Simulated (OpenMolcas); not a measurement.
# A workflow on BeH2 (beryllium dihydride)

Aim: the energy (UHF/6-31G*), then the energy (CASSCF(2,2)/6-31G*), then the energy (CASPT2(2,2)/6-31G*), then the energy (SC-NEVPT2(2,2)/6-31G*), then the energy (MRCI(2,2)/6-31G*) of BeH2 (beryllium dihydride). 

Program for the calculation: OpenMolcas 26.06.

### 1 The structure to begin with

BeH2 has 3 atoms, charge 0, and is taken as a singlet. SMILES: `[BeH2]`. The Be1–H3 distance was set to 2.559 Å, away from the relaxed value. At this shape a bond of the SMILES string is far longer than usual.

Bond lengths: Be1–H2 1.279 Å.

### 2 The energy at UHF/6-31G(d) (spherical functions) (run 1)

Input file coord.xyz:

```xyz
3

Be     0.712449     0.941212     0.494456
H      1.422459     1.883692     0.987746
H     -0.711220    -0.941840    -0.493870
```

Input file step1.inp:

```
&GATEWAY
BASLIB
$CurrDir
COORD
coord.xyz
BASIS
6-31Gs
GROUP
NoSym
&SEWARD
&SCF
UHF
SCRAMBLE
0.25
PRORBITALS
1 1
```

The basis set 6-31G* is read from a file made from the Basis Set Exchange's data (not shown).

On the command line:

```sh
$ export MOLCAS_MEM=1860
$ pymolcas step1.inp > step1.log
```

The log of the run (excerpt; [...] marks lines left out):

```text
--- Start Module: gateway ---
[...]
--- Stop Module: gateway /rc=_RC_ALL_IS_WELL_ ---
--- Start Module: seward ---
[...]
      Basis functions           18
--- Stop Module: seward /rc=_RC_ALL_IS_WELL_ ---
--- Start Module: scf ---
[...]
       Convergence after  22 Iterations
[...]
::    Total SCF energy                                -15.6582855830
[...]
      Total spin, S                                     0.4628770013
[...]
      Total electronic charge=    6.000000
      Total            charge=   -0.000000
[...]
      Dipole Moment (debye):
      Origin of the operator (angstrom)=    0.6472    0.8553    0.4492
                   X=  3.6516E-01               Y=  4.8075E-01               Z=  2.5324E-01           Total=  6.5467E-01
      Quadrupole Moment (debye*angstrom):
[...]
--- Stop Module: scf /rc=_RC_ALL_IS_WELL_ ---
[...]
```

Run time: 2 s. Hardware: 1 thread of Arm Neoverse V1, shared host; peak memory 0.37 GiB.

### 3 The energy at CASSCF(2,2)/6-31G(d) (spherical functions) (run 2)

coord.xyz is that of step 2.

Input file step2.input:

```
&GATEWAY
 BasLib = $CurrDir
 Coord = coord.xyz
 Basis = 6-31Gs
 Group = NoSym

&SEWARD

&RASSCF
 FileOrb = $CurrDir/step1.UnaOrb
 Spin = 1
 Nactel = 2 0 0
 Inactive = 2
 Ras2 = 2
 OrbListing = Nothing
```

The basis set 6-31G* is read from a file made from the Basis Set Exchange's data (not shown).

On the command line:

```sh
$ export MOLCAS_MEM=1860
$ pymolcas step2.input > step2.log
```

The log of the run (excerpt; [...] marks lines left out):

```text
--- Start Module: gateway ---
[...]
--- Stop Module: gateway /rc=_RC_ALL_IS_WELL_ ---
--- Start Module: seward ---
[...]
      Basis functions           18
--- Stop Module: seward /rc=_RC_ALL_IS_WELL_ ---
--- Start Module: rasscf ---
[...]
      Number of active orbitals                  2
[...]
      Spin quantum number                      0.0
[...]
      Active orbitals                            2
[...]
      Number of CSFs                             3
[...]
      Number of root(s) required                 1
[...]
      Convergence after 10 iterations
[...]
      printout of CI-coefficients larger than  0.05 for root  1
      energy=     -15.682554
      conf/sym  11     Coeff  Weight
             1  20  -0.94272 0.88872
             3  02   0.33358 0.11128
      Natural orbitals and occupation numbers for root  1
      sym 1:   1.777446   0.222554
      ************************************************************************************************************************
      *                                                    Final results                                                     *
[...]
::    RASSCF root number  1 Total energy:    -15.68255355
[...]
      Total electronic charge=    6.000000
      Total            charge=   -0.000000
[...]
      Dipole Moment (debye):
      Origin of the operator (angstrom)=    0.6472    0.8553    0.4492
                   X=  6.0499E-01               Y=  7.9679E-01               Z=  4.1959E-01           Total=  1.0849E+00
      Quadrupole Moment (debye*angstrom):
[...]
--- Stop Module: rasscf /rc=_RC_ALL_IS_WELL_ ---
[...]
```

Wall time 1.7 s (1 thread of Arm Neoverse V1, shared host); peak memory 0.37 GiB.

### 4 The energy at CASPT2(2,2)/6-31G(d) (spherical functions) (run 3)

coord.xyz is that of step 3.

Input file step3.inp:

```
&GATEWAY
  BasLib = $CurrDir
  Coord = coord.xyz
  Basis = 6-31Gs
  Group = NoSym

&SEWARD

&RASSCF
  FileOrb = $CurrDir/step2.RasOrb
  Spin = 1
  Nactel = 2 0 0
  Inactive = 2
  Ras2 = 2
  OrbListing = Nothing

&CASPT2
  Imaginary = 0.1
  Frozen = 0
```

The basis set 6-31G* is read from a file made from the Basis Set Exchange's data (not shown).

On the command line:

```sh
$ export MOLCAS_MEM=1860
$ pymolcas step3.inp > step3.log
```

The log of the run (excerpt; [...] marks lines left out):

```text
--- Start Module: gateway ---
[...]
--- Stop Module: gateway /rc=_RC_ALL_IS_WELL_ ---
[...]
      Basis functions           18
[...]
--- Start Module: rasscf ---
[...]
      Number of active orbitals                  2
[...]
      Spin quantum number                      0.0
[...]
      Active orbitals                            2
[...]
      Number of CSFs                             3
[...]
      Number of root(s) required                 1
[...]
      Convergence after  4 iterations
[...]
      printout of CI-coefficients larger than  0.05 for root  1
      energy=     -15.682554
      conf/sym  11     Coeff  Weight
             1  20  -0.94272 0.88872
             3  02   0.33358 0.11128
      Natural orbitals and occupation numbers for root  1
      sym 1:   1.777446   0.222554
      ************************************************************************************************************************
      *                                                    Final results                                                     *
[...]
::    RASSCF root number  1 Total energy:    -15.68255355
[...]
      Total electronic charge=    6.000000
      Total            charge=   -0.000000
[...]
      Dipole Moment (debye):
      Origin of the operator (angstrom)=    0.6472    0.8553    0.4492
                   X=  6.0499E-01               Y=  7.9676E-01               Z=  4.1958E-01           Total=  1.0848E+00
      Quadrupole Moment (debye*angstrom):
[...]
--- Stop Module: rasscf /rc=_RC_ALL_IS_WELL_ ---
--- Start Module: caspt2 ---
[...]
 ###    WARNING: User changed nr of frozen orbitals.                         ###
 ###############################################################################
[...]
      E2 (Variational):          -0.0223519042
      Total energy:             -15.7049054500
[...]
      Reference weight:           0.98934
[...]
::    CASPT2 Root  1     Total energy:    -15.70490545
[...]
--- Stop Module: caspt2 /rc=_RC_ALL_IS_WELL_ ---
[...]
```

Run time: 1.7 s. Hardware: 1 thread of Arm Neoverse V1, shared host; peak memory 0.37 GiB.

### 5 A single-point energy at SC-NEVPT2(2,2)/6-31G(d) (spherical functions) (run 4)

coord.xyz is that of step 4.

Input file step4.inp:

```
&GATEWAY
  BasLib
  $CurrDir
  Coord
  coord.xyz
  Basis
  6-31Gs
  Group
  NoSym

&SEWARD

&RASSCF
  FileOrb
  $CurrDir/step2.RasOrb
  Spin
  1
  Nactel
  2 0 0
  Inactive
  2
  Ras2
  2
  OrbListing
  Nothing

&CASPT2
  SC-NEVPT2
  Frozen
  0
```

The basis set 6-31G* is read from a file made from the Basis Set Exchange's data (not shown).

On the command line:

```sh
$ export MOLCAS_MEM=1860
$ pymolcas step4.inp > step4.log
```

The log of the run (excerpt; [...] marks lines left out):

```text
--- Start Module: gateway ---
[...]
--- Stop Module: gateway /rc=_RC_ALL_IS_WELL_ ---
[...]
      Basis functions           18
[...]
--- Start Module: rasscf ---
[...]
      Number of active orbitals                  2
[...]
      Spin quantum number                      0.0
[...]
      Active orbitals                            2
[...]
      Number of CSFs                             3
[...]
      Number of root(s) required                 1
[...]
      Convergence after  4 iterations
[...]
      printout of CI-coefficients larger than  0.05 for root  1
      energy=     -15.682554
      conf/sym  11     Coeff  Weight
             1  20  -0.94272 0.88872
             3  02   0.33358 0.11128
      Natural orbitals and occupation numbers for root  1
      sym 1:   1.777446   0.222554
      ************************************************************************************************************************
      *                                                    Final results                                                     *
[...]
::    RASSCF root number  1 Total energy:    -15.68255355
[...]
      Total electronic charge=    6.000000
      Total            charge=   -0.000000
[...]
      Dipole Moment (debye):
      Origin of the operator (angstrom)=    0.6472    0.8553    0.4492
                   X=  6.0499E-01               Y=  7.9676E-01               Z=  4.1958E-01           Total=  1.0848E+00
      Quadrupole Moment (debye*angstrom):
[...]
--- Stop Module: rasscf /rc=_RC_ALL_IS_WELL_ ---
--- Start Module: caspt2 ---
[...]
 ###    WARNING: User changed nr of frozen orbitals.                         ###
 ###############################################################################
[...]
      E2 (Variational):          -0.0218730375
[...]
      E2 (Variational):          -0.0218692758
      Total energy:             -15.7044228217
[...]
      Reference weight:           0.98987
[...]
::    SC-NEVPT2 Root  1     Total energy:    -15.70442282
[...]
--- Stop Module: caspt2 /rc=_RC_ALL_IS_WELL_ ---
[...]
```

Wall time 1.7 s (1 thread of Arm Neoverse V1, shared host); peak memory 0.37 GiB.

### 6 A single-point energy at MRCI(2,2)/6-31G(d) (spherical functions) (run 5)

coord.xyz is that of step 5.

Input file step5.input:

```
&GATEWAY
  BasLib=$CurrDir
  Coord=coord.xyz
  Basis=6-31Gs
  Group=NoSym

&SEWARD

&RASSCF
  FileOrb=$CurrDir/step2.RasOrb
  Spin=1
  Nactel=2 0 0
  Inactive=2
  Ras2=2
  OrbListing=Nothing

&MOTRA
  LumOrb
  Frozen=0

&GUGA
  Electrons=6
  Spin=1
  Inactive=2
  Active=2
  CIAll=1

&MRCI
  SDCI
```

The basis set 6-31G* is read from a file made from the Basis Set Exchange's data (not shown).

On the command line:

```sh
$ export MOLCAS_MEM=1860
$ pymolcas step5.input > step5.log
```

The log of the run (excerpt; [...] marks lines left out):

```text
--- Start Module: gateway ---
[...]
--- Stop Module: gateway /rc=_RC_ALL_IS_WELL_ ---
[...]
      Basis functions           18
[...]
      Number of active orbitals                  2
[...]
      Spin quantum number                      0.0
[...]
      Active orbitals                            2
[...]
      Number of CSFs                             3
[...]
      Number of root(s) required                 1
[...]
      Convergence after  4 iterations
[...]
      printout of CI-coefficients larger than  0.05 for root  1
      energy=     -15.682554
      conf/sym  11     Coeff  Weight
             1  20  -0.94272 0.88872
             3  02   0.33358 0.11128
      Natural orbitals and occupation numbers for root  1
      sym 1:   1.777446   0.222554
      ************************************************************************************************************************
      *                                                    Final results                                                     *
[...]
::    RASSCF root number  1 Total energy:    -15.68255355
[...]
      Dipole Moment (debye):
      Origin of the operator (angstrom)=    0.6472    0.8553    0.4492
                   X=  6.0499E-01               Y=  7.9676E-01               Z=  4.1958E-01           Total=  1.0848E+00
      Quadrupole Moment (debye*angstrom):
[...]
      *** WARNING: Default frozen orbitals is overwritten by user input.
      *** Default values:   1
[...]
--- Start Module: guga ---
[...]
--- Stop Module: guga /rc=_RC_ALL_IS_WELL_ ---
--- Start Module: mrci ---
[...]
       (But an ACPF correction will be computed)
       USE THE DEFAULT ACPF G-VALUE GFAC=  0.33333333333333331
[...]
                      CI ENERGY:   -15.71280822
[...]
                ACPF CORRECTION:    -0.00048773
[...]
      Total electronic charge=    6.000000
      Total            charge=   -0.000000
[...]
     ACPF CORRECTION:     -0.00048773
[...]
  CI State   1     Total energy:    -15.71280822     QDav:     -0.00073754     QACPF:     -0.00048773
[...]
--- Stop Module: mrci /rc=_RC_ALL_IS_WELL_ ---
[...]
```

Run time: 1.8 s. Hardware: 1 thread of Arm Neoverse V1, shared host; peak memory 0.37 GiB.

### 7 Results

| quantity | value |
| --- | --- |
| run 1, UHF/6-31G*: total energy | -15.65829 Eh |
| run 1, UHF/6-31G*: dipole moment | 0.65 D |
| run 1, UHF/6-31G*: HOMO energy | -8.56 eV |
| run 1, UHF/6-31G*: LUMO energy | 1.81 eV |
| run 1, UHF/6-31G*: HOMO–LUMO gap | 10.38 eV |
| run 1, UHF/6-31G*: ⟨S²⟩ | 0.677 |
| run 2, CASSCF(2,2)/6-31G*: total energy | -15.68255 Eh |
| run 2, CASSCF(2,2)/6-31G*: dipole moment (CASSCF density) | 1.08 D |
| run 3, CASPT2(2,2)/6-31G*: total energy | -15.70491 Eh |
| run 3, CASPT2(2,2)/6-31G*: dipole moment (CASSCF density) | 1.08 D |
| run 4, SC-NEVPT2(2,2)/6-31G*: total energy | -15.70442 Eh |
| run 4, SC-NEVPT2(2,2)/6-31G*: dipole moment (CASSCF density) | 1.08 D |
| run 5, MRCI(2,2)/6-31G*: total energy | -15.71281 Eh |
| run 5, MRCI(2,2)/6-31G*: dipole moment (CASSCF density) | 1.08 D |

⟨S²⟩ (run 1, UHF/6-31G*) is 0.68 where a pure singlet has 0.00: the reference is spin-contaminated. Mulliken charges (run 1, UHF/6-31G*) run from -0.09 on H2 to +0.16 on Be1. Mulliken charges (run 4, SC-NEVPT2(2,2)/6-31G*) of the CASSCF density run from -0.09 on H3 to +0.18 on Be1. Mulliken charges (run 5, MRCI(2,2)/6-31G*) of the CASSCF density run from -0.09 on H3 to +0.18 on Be1.
